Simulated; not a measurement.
# Be2AgS3: a trial structure relaxed

Where does this trial cell of Be2AgS3 go when cell and atoms are let free?

Computed with an electronic-structure code (DFT PBE, scalar-relativistic, plane waves, PAW, unless a step's input says otherwise).

## Step 1: The structure to begin with

The structure is trigonal, space group P-3m1 (No. 164). The conventional cell has a = 3.443 Å, b = 3.443 Å, c = 8.434 Å, α = 90.00°, β = 90.00°, γ = 120.00°. Be (site symmetry 3m) has 6 S at 2.43 Å in its first shell of neighbours. Ag (site symmetry -3m) is surrounded by 6 S at 2.43 Å. S (site symmetry -3m) has 6 Be at 2.43 Å in its first shell of neighbours. Around S (site symmetry 3m) lie 3 Be at 2.43 Å and 3 Ag at 2.43 Å.

Structure file:

```cif
data_structure
_symmetry_space_group_name_H-M 'P 1'
_symmetry_Int_Tables_number 1
_cell_length_a 3.4431
_cell_length_b 3.4431
_cell_length_c 8.4339
_cell_angle_alpha 90.000
_cell_angle_beta 90.000
_cell_angle_gamma 120.000
_cell_volume 86.59
loop_
_atom_site_label
_atom_site_type_symbol
_atom_site_fract_x
_atom_site_fract_y
_atom_site_fract_z
_atom_site_occupancy
Be1 Be 0.33333 0.66667 0.66667 1
Be2 Be 0.66667 0.33333 0.33333 1
Ag1 Ag 0.00000 0.00000 0.00000 1
S1 S 0.00000 0.00000 0.50000 1
S2 S 0.33333 0.66667 0.16667 1
S3 S 0.66667 0.33333 0.83333 1
```

Recipe of the guess: ordered mixture on the cation sites of rock salt (P-3m1, No. 164). Its size is a rough estimate.

## Step 2: A first look at the guess

Input file input.yaml:

```yaml
crystal:
  lattice:
    - [3.44311256, 0.0, 0.0]
    - [-1.72155628, 2.98182295, 0.0]
    - [0.0, 0.0, 8.4338689]
  atoms:
    - { symbol: Be, position: [0.33333333, 0.66666667, 0.66666667] }
    - { symbol: Be, position: [0.66666667, 0.33333333, 0.33333333] }
    - { symbol: Ag, position: [0.0, 0.0, 0.0] }
    - { symbol: S, position: [0.0, 0.0, 0.5] }
    - { symbol: S, position: [0.33333333, 0.66666667, 0.16666667] }
    - { symbol: S, position: [0.66666667, 0.33333333, 0.83333333] }
basis:
  ecutwfc: 420
kpoints:
  mp_grid: { grid: [6, 6, 2] }
hamiltonian:
  xc: pbe
scf:
  occupations: { method: gaussian, width: 0.1 }
  lower_state_search: "off"
output:
  forces: true
  stress: true
  eigenvalues: true
```

The run is started by

```bash
$ dft run input.yaml --threads 1 --pin off --max-ram 2560MiB --backend cpu --events-out ev --progress --plain --runs-dir out
```

Standard output, cut to the lines that bear on the results:

```text
Warning: RAYON_NUM_THREADS=1 ignored (pool sized by the plan → 1); use --threads N
[...]
Pseudopotentials: kind: paw
Pseudopotential: Be, paw, valence charge 2, recommended cutoff 420 eV (normal), Be.paw
Pseudopotential: Ag, paw, valence charge 19, recommended cutoff 420 eV (normal), Ag.paw
Pseudopotential: S, paw, valence charge 6, recommended cutoff 420 eV (normal), S.paw
Functional definition: PBE
[...]
Crystal: 6 atoms, lattice volume = 86.588 Å³
Basis set: ecut = 420 eV, 1661 PW (Γ), exchange–correlation on 48×48×120 points (8 copies of the dense FFT grid, shifted against one another)
Bands: 27, of which v1, the nominal top of the filled ones, is band 21 counted from 1 (20 counted from 0)
Symmetry: 12 space group operations
[...]
SCF converged after 7 iterations
Free energy (F): -10482.802118 eV
[...]
E sigma→0 (E₀):  -10482.795714 eV
Entropy (-TS):   -0.012807 eV (-2.135 meV/atom)
Fermi energy:    9.705136 eV
[...]
--- Forces (eV/Å), atoms counted from 1 ---
  atom   1  Be    -0.00000000     0.00000000    -0.11522223
  atom   2  Be     0.00000000    -0.00000000     0.11522223
  atom   3  Ag    -0.00000000    -0.00000000     0.00000000
  atom   4  S     -0.00000000    -0.00000000     0.00000000
  atom   5  S      0.00000000     0.00000000     2.95277351
  atom   6  S     -0.00000000    -0.00000000    -2.95277351
[...]
--- Stress (GPa, compression-positive) ---
        4.109747       0.000000       0.000000
        0.000000       4.109747      -0.000000
        0.000000      -0.000000       5.167479
  P = ⅓ Tr σ = 4.4623 GPa (44.623 kbar)
--- Band table (eV; the first three rows and the last of 14) ---
[... band rows left out ...]
[...]
```

Run time: 3.8 s. Hardware: 1 thread of Intel Xeon at 2.50GHz (Skylake/Cascade Lake), shared host; peak memory 0.37 GiB.

The probe gives pressure 4.5 GPa, largest force 2.95 eV/Å, gap on this mesh none (metal). A guess like this is first relaxed loosely on the coarse mesh.

## Step 3: Spin check on a coarse mesh

input.yaml: that of step 2 with these lines changed.

```diff
@@ -8,3 +8,3 @@
     - { symbol: Be, position: [0.66666667, 0.33333333, 0.33333333] }
-    - { symbol: Ag, position: [0.0, 0.0, 0.0] }
+    - { symbol: Ag, position: [0.0, 0.0, 0.0], spin: 1.0 }
     - { symbol: S, position: [0.0, 0.0, 0.5] }
@@ -25 +25,4 @@
   eigenvalues: true
+  populations: true
+magnetization:
+  spin_polarized: true
```

The run is started by

```bash
$ dft run input.yaml --threads 1 --pin off --max-ram 2560MiB --backend cpu --events-out ev --progress --plain --runs-dir out
```

Standard output, cut to the lines that bear on the results:

```text
[...]
SCF converged after 15 iterations
Magnetization: 0.0000 μB (20.5000 up, 20.5000 down)
Absolute magnetization: 0.0000 μB (∫|ρ↑−ρ↓|, with the PAW one-centre terms)
Spin contamination: 0.0000 ħ² per cell (⟨S²⟩ above its minimum at these occupations)
[...]
        0.000000      -0.000000       5.167353
  P = ⅓ Tr σ = 4.4622 GPa (44.622 kbar)
--- Band table (eV; the first three rows and the last of 28) ---
[... band rows left out ...]
[...]
--- Löwdin populations: 6 sites ---
  site symbol       q [e]    m [muB]
     0     Be      0.6368     0.0000
     1     Be      0.6368     0.0000
     2     Ag     18.2413     0.0000
     3      S      7.0635    -0.0000
     4      S      6.8051    -0.0000
     5      S      6.8051    -0.0000
  spilling = 0.019790 (of n_electrons = 41.000000)
```

Run time: 12 s. Hardware: 1 thread of Intel Xeon at 2.50GHz (Skylake/Cascade Lake), shared host; peak memory 0.41 GiB.

Site by site:

```
atom  Löwdin electrons
 Be1              0.64
 Be2              0.64
 Ag3             18.24
  S4              7.06
  S5              6.80
  S6              6.80
```

The Löwdin counts miss 0.81 of the 41 electrons, which the atomic orbitals do not span, so they are no charges.

The same cell is solved with trial moments on Ag. The largest site moment that stays is 0.00 μB and the cell's total 0.00 μB. The workflow keeps spin only above 0.25 μB on a site, so the next run goes without spin.

(Part 1 of 3 ends here.)
